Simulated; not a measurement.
**RbCoW4: one candidate structure**

Aim: relax RbCoW4 from this start, HoCdCu4 type (F-43m, No. 216), and see where it ends.

Method: DFT PBE, scalar-relativistic, plane waves, PAW.

## Step 1: The starting structure

Symmetry: F-43m, No. 216, cubic system. Conventional cell: a = 7.548 Å, b = 7.548 Å, c = 7.548 Å, α = 90.00°, β = 90.00°, γ = 90.00°. Rb (site symmetry -43m) is surrounded by 12 W at 3.13 Å and 4 Co at 3.27 Å. Co (site symmetry -43m) has 12 W at 3.13 Å and 4 Rb at 3.27 Å in its first shell of neighbours. Around W (site symmetry 3m) lie 6 W at 2.65 to 2.68 Å and 3 Rb at 3.13 Å and 3 Co at 3.13 Å.

As a file:

```cif
data_structure
_symmetry_space_group_name_H-M 'P 1'
_symmetry_Int_Tables_number 1
_cell_length_a 5.3370
_cell_length_b 5.3370
_cell_length_c 5.3370
_cell_angle_alpha 60.000
_cell_angle_beta 60.000
_cell_angle_gamma 60.000
_cell_volume 107.49
loop_
_atom_site_label
_atom_site_type_symbol
_atom_site_fract_x
_atom_site_fract_y
_atom_site_fract_z
_atom_site_occupancy
Rb1 Rb 0.00000 0.00000 0.00000 1
Co1 Co 0.25000 0.25000 0.25000 1
W1 W 0.62577 0.12269 0.62577 1
W2 W 0.62577 0.62577 0.12269 1
W3 W 0.62577 0.62577 0.62577 1
W4 W 0.12269 0.62577 0.62577 1
```

## Step 2: A first look at the start

File input.yaml:

```yaml
crystal:
  lattice:
    - [0.0, 3.7738563755, 3.7738563755]
    - [3.7738563755, 0.0, 3.7738563755]
    - [3.7738563755, 3.7738563755, 0.0]
  atoms:
    - { symbol: Rb, position: [0.0, 0.0, 0.0] }
    - { symbol: Co, position: [0.25, 0.25, 0.25], spin: 3.0 }
    - { symbol: W, position: [0.62577, 0.12269, 0.62577] }
    - { symbol: W, position: [0.62577, 0.62577, 0.12269] }
    - { symbol: W, position: [0.62577, 0.62577, 0.62577] }
    - { symbol: W, position: [0.12269, 0.62577, 0.62577] }
basis:
  ecutwfc: 420
kpoints:
  mp_grid: { grid: [4, 4, 4] }
hamiltonian:
  xc: pbe
scf:
  occupations: { method: gaussian, width: 0.1 }
  lower_state_search: "off"
output:
  forces: true
  stress: true
  eigenvalues: true
  populations: true
magnetization:
  spin_polarized: true
```

On the command line:

```sh
dft run input.yaml --threads 1 --pin off --max-ram 2560MiB --backend cpu --events-out ev --progress --plain --runs-dir out
```

Log (excerpt; [...] marks lines left out):

```text
[...]
SCF converged after 24 iterations
Magnetization: 1.6056 μB (41.8028 up, 40.1972 down)
Absolute magnetization: 1.9789 μB (∫|ρ↑−ρ↓|, with the PAW one-centre terms)
Spin contamination: 0.2870 ħ² per cell (⟨S²⟩ above its minimum at these occupations)
Per-site moments (μB) at R_I (Å): [(0.0025097608745252367, 1.2900441702979404), (1.5516846082376865, 1.291489814822271), (0.03137249440481933, 1.0939835587826476), (0.03137249440481926, 1.0939835587826476), (0.03137249440481918, 1.0939835587826476), (0.0313724944048191, 1.0939835587826476)]
Free energy (F): -49923.135611 eV
[...]
E sigma→0 (E₀):  -49923.115238 eV
Entropy (-TS):   -0.040745 eV (-6.791 meV/atom)
[...]
  atom   4  W      0.18578871     0.18578871    -0.18578871
  atom   5  W     -0.18578871    -0.18578871    -0.18578871
  atom   6  W     -0.18578871     0.18578871     0.18578871
[...]
--- Stress (GPa, compression-positive) ---
        9.322104      -0.000000       0.000000
       -0.000000       9.322104      -0.000000
        0.000000      -0.000000       9.322104
  P = ⅓ Tr σ = 9.3221 GPa (93.221 kbar)
--- Band table (eV; the first three rows and the last of 16) ---
[...]
--- Löwdin populations: 6 sites ---
  site symbol       q [e]    m [muB]
     0     Rb      8.4487    -0.0067
     1     Co     16.5172     1.5343
     2      W     14.0693     0.0337
     3      W     14.0693     0.0337
     4      W     14.0693     0.0337
     5      W     14.0693     0.0337
  spilling = 0.009233 (of n_electrons = 82.000000)
```

Run time: 14 s. Hardware: 1 thread of AMD EPYC 7R43 (Zen 3), shared host; peak memory 0.42 GiB.

By site:

```
atom  moment in the atom's sphere (μB)  Löwdin electrons
 Rb1                              0.00              8.45
 Co2                              1.55             16.52
  W3                              0.03             14.07
  W4                              0.03             14.07
  W5                              0.03             14.07
  W6                              0.03             14.07
```

The Löwdin counts miss 0.76 of the 82 electrons, which the atomic orbitals do not span, so they are no charges.

Read-out: pressure 9.3 GPa, largest force 0.32 eV/Å, gap on this mesh none (metal). Stress or forces are large, so a loose relaxation on a coarse mesh comes first.

(Continued in part 2 of 4.)
